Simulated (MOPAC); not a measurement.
**C2H7AsSi (SMILES [SiH3]C1C[AsH]1) at MNDO**

What is the electrostatic solvation energy at fixed shape (COSMO, methanol) of C2H7AsSi at MNDO? Input form: an ASE script.

The results are computed with MOPAC 23.2.5.

5 further runs of the same task are left out: 1 that didn't finish, 4 set aside as unsound or not needed.

## (1) Starting point

C2H7AsSi has 11 atoms, charge 0, and is taken as a singlet. As SMILES, `[SiH3]C1C[AsH]1`. The shape comes from a force field and isn't a relaxed structure.

Bond lengths: Si1–C2 1.823 Å, C2–C3 1.447 Å, C2–As4 2.039 Å, C3–As4 1.989 Å, Si1–H5 1.516 Å, Si1–H6 1.523 Å, Si1–H7 1.474 Å, C2–H8 1.066 Å, C3–H9 1.144 Å, C3–H10 1.141 Å, As4–H11 1.612 Å. Some angles: Si1–C2–C3 114.0°, Si1–C2–As4 110.4°, C3–C2–As4 67.1°, C2–C3–As4 70.8°, C2–As4–C3 42.1°, Si1–C2–H8 122.1°, C3–C2–H8 114.7°, As4–C2–H8 116.0°, C2–Si1–H5 110.2°, C2–Si1–H6 110.5°.

## (2) The energy at MNDO

The input, job.py:

```python
from ase.calculators.mopac import MOPAC
from ase import Atoms

atoms = Atoms(
    ['Si', 'C', 'C', 'As', 'H', 'H', 'H', 'H', 'H', 'H', 'H'],
    positions=[
        [-0.681900, 1.202200, -0.739900],
        [-0.391300, -0.350900, 0.168900],
        [0.851800, -0.376800, 0.908100],
        [1.055600, -1.452700, -0.752500],
        [-1.669200, 0.973300, -1.867100],
        [-1.320500, 2.241300, 0.172300],
        [0.547600, 1.790800, -1.299800],
        [-1.186100, -0.903700, 0.614300],
        [1.502500, 0.563800, 0.930200],
        [0.859800, -0.989300, 1.871100],
        [0.497200, -2.755200, 0.015000],
    ],
)
calc = MOPAC(label="job", method="MNDO", task="1SCF GRADIENTS DISP AUX(PRECISION=6) THREADS=1", charge=0)
atoms.calc = calc
epot = atoms.get_potential_energy()
print(f"heat of formation: {epot:.6f} eV")
print("forces (eV/A):")
for sym, f in zip(atoms.get_chemical_symbols(), atoms.get_forces()):
    print(f"{sym:2s} {f[0]:10.5f} {f[1]:10.5f} {f[2]:10.5f}")
print("dipole (e A):", atoms.get_dipole_moment().round(4))
homo, lumo = calc.get_homo_lumo_levels()
print(f"HOMO {homo:.3f} eV, LUMO {lumo:.3f} eV, gap {lumo - homo:.3f} eV")
print("heat of formation (kcal/mol): %.4f" % (calc.get_final_heat_of_formation() / 0.0433641153))
```

On the command line:

```sh
export ASE_MOPAC_COMMAND="mopac PREFIX.mop > /dev/null 2>&1"
python job.py
```

Standard output:

```text
heat of formation: 0.920005 eV
forces (eV/A):
Si   -1.72686    1.73389   -1.13768
C     1.27424    1.24040   -1.72331
C     2.00834   -0.18884    1.36239
As   -1.39548   -0.52494    1.56703
H     1.48008    0.29181    1.72219
H     1.03271   -1.67040   -1.26749
H    -1.40770   -0.74377    0.75175
H    -1.27495   -0.38528    0.24916
H    -0.88708   -1.38966    0.37310
H     0.22087    1.21547   -1.02078
H     0.67582    0.42132   -0.87636
dipole (e A): [-0.2817  0.1257  0.5886]
HOMO -10.266 eV, LUMO -1.264 eV, gap 9.002 eV
heat of formation (kcal/mol): 21.2158
```

The calculator wrote job.mop:

```
MNDO 1SCF GRADIENTS DISP AUX(PRECISION=6) THREADS=1 RELSCF=0.0001 
Title: ASE calculation

 Si -0.6819 1 1.2022 1 -0.7399 1
 C  -0.3913 1 -0.3509 1 0.1689 1
 C  0.8518 1 -0.3768 1 0.9081 1
 As 1.0556 1 -1.4527 1 -0.7525 1
 H  -1.6692 1 0.9733 1 -1.8671 1
 H  -1.3205 1 2.2413 1 0.1723 1
 H  0.5476 1 1.7908 1 -1.2998 1
 H  -1.1861 1 -0.9037 1 0.6143 1
 H  1.5025 1 0.5638 1 0.9302 1
 H  0.8598 1 -0.9893 1 1.8711 1
 H  0.4972 1 -2.7552 1 0.015 1
```

It took 0.24 s on 1 thread of Arm Neoverse N1, shared host.

## (3) A single-point energy at MNDO (COSMO methanol)

The input, mol.xyz:

```xyz
11

Si    -0.681900     1.202200    -0.739900
C     -0.391300    -0.350900     0.168900
C      0.851800    -0.376800     0.908100
As     1.055600    -1.452700    -0.752500
H     -1.669200     0.973300    -1.867100
H     -1.320500     2.241300     0.172300
H      0.547600     1.790800    -1.299800
H     -1.186100    -0.903700     0.614300
H      1.502500     0.563800     0.930200
H      0.859800    -0.989300     1.871100
H      0.497200    -2.755200     0.015000
```

The input, job.py:

```python
from ase.calculators.mopac import MOPAC
from ase.io import read

atoms = read("mol.xyz")
mopac = MOPAC(label="job", method="MNDO", task="1SCF GRADIENTS EPS=32.6 DISP THREADS=1 AUX(PRECISION=6)")
atoms.calc = mopac
e = atoms.get_potential_energy()
print(f"heat of formation: {e:.6f} eV")
print("dipole (e A):", atoms.get_dipole_moment().round(4))
homo, lumo = mopac.get_homo_lumo_levels()
print(f"HOMO {homo:.3f} eV, LUMO {lumo:.3f} eV, gap {lumo - homo:.3f} eV")
```

On the command line:

```sh
export ASE_MOPAC_COMMAND="mopac PREFIX.mop > /dev/null 2>&1"
python job.py
```

Standard output:

```text
heat of formation: 0.538497 eV
dipole (e A): [-0.4545  0.2207  0.9113]
HOMO -10.575 eV, LUMO -1.462 eV, gap 9.113 eV
```

The calculator wrote job.mop:

```
MNDO 1SCF GRADIENTS EPS=32.6 DISP THREADS=1 AUX(PRECISION=6) RELSCF=0.0001 
Title: ASE calculation

 Si -0.6819 1 1.2022 1 -0.7399 1
 C  -0.3913 1 -0.3509 1 0.1689 1
 C  0.8518 1 -0.3768 1 0.9081 1
 As 1.0556 1 -1.4527 1 -0.7525 1
 H  -1.6692 1 0.9733 1 -1.8671 1
 H  -1.3205 1 2.2413 1 0.1723 1
 H  0.5476 1 1.7908 1 -1.2998 1
 H  -1.1861 1 -0.9037 1 0.6143 1
 H  1.5025 1 0.5638 1 0.9302 1
 H  0.8598 1 -0.9893 1 1.8711 1
 H  0.4972 1 -2.7552 1 0.015 1
```

It took 0.93 s on 1 thread of Arm Neoverse N1, shared host.

## (4) Results

At MNDO:

| quantity | value |
| --- | --- |
| gas phase: total energy | -20.79481 Eh |
| gas phase: dipole moment | 3.19 D |
| gas phase: HOMO energy | -10.27 eV |
| gas phase: LUMO energy | -1.26 eV |
| gas phase: HOMO–LUMO gap | 9.00 eV |
| gas phase: heat of formation at this unrelaxed shape | 21.2 kcal/mol |
| gas phase: largest force on an atom | 2.699 eV/Å |
| COSMO, methanol: total energy | -20.80883 Eh |
| COSMO, methanol: dipole moment | 5.00 D |
| COSMO, methanol: HOMO energy | -10.57 eV |
| COSMO, methanol: LUMO energy | -1.46 eV |
| COSMO, methanol: HOMO–LUMO gap | 9.11 eV |
| COSMO, methanol: heat of formation at this unrelaxed shape | 12.4 kcal/mol |
| COSMO, methanol: largest force on an atom | 2.760 eV/Å |
| energy change from gas to solvent at fixed shape | -0.382 eV |

The solvent model (COSMO, methanol) lowers the energy by 0.38 eV (−36.8 kJ/mol) at the same shape. It holds the electrostatic part alone, without cavity or dispersion terms. The largest force (COSMO, methanol) is 2.76 eV/Å: the shape isn't a stationary point for this species at this level. The largest force (gas phase) is 2.70 eV/Å: the shape isn't a stationary point for this species at this level.
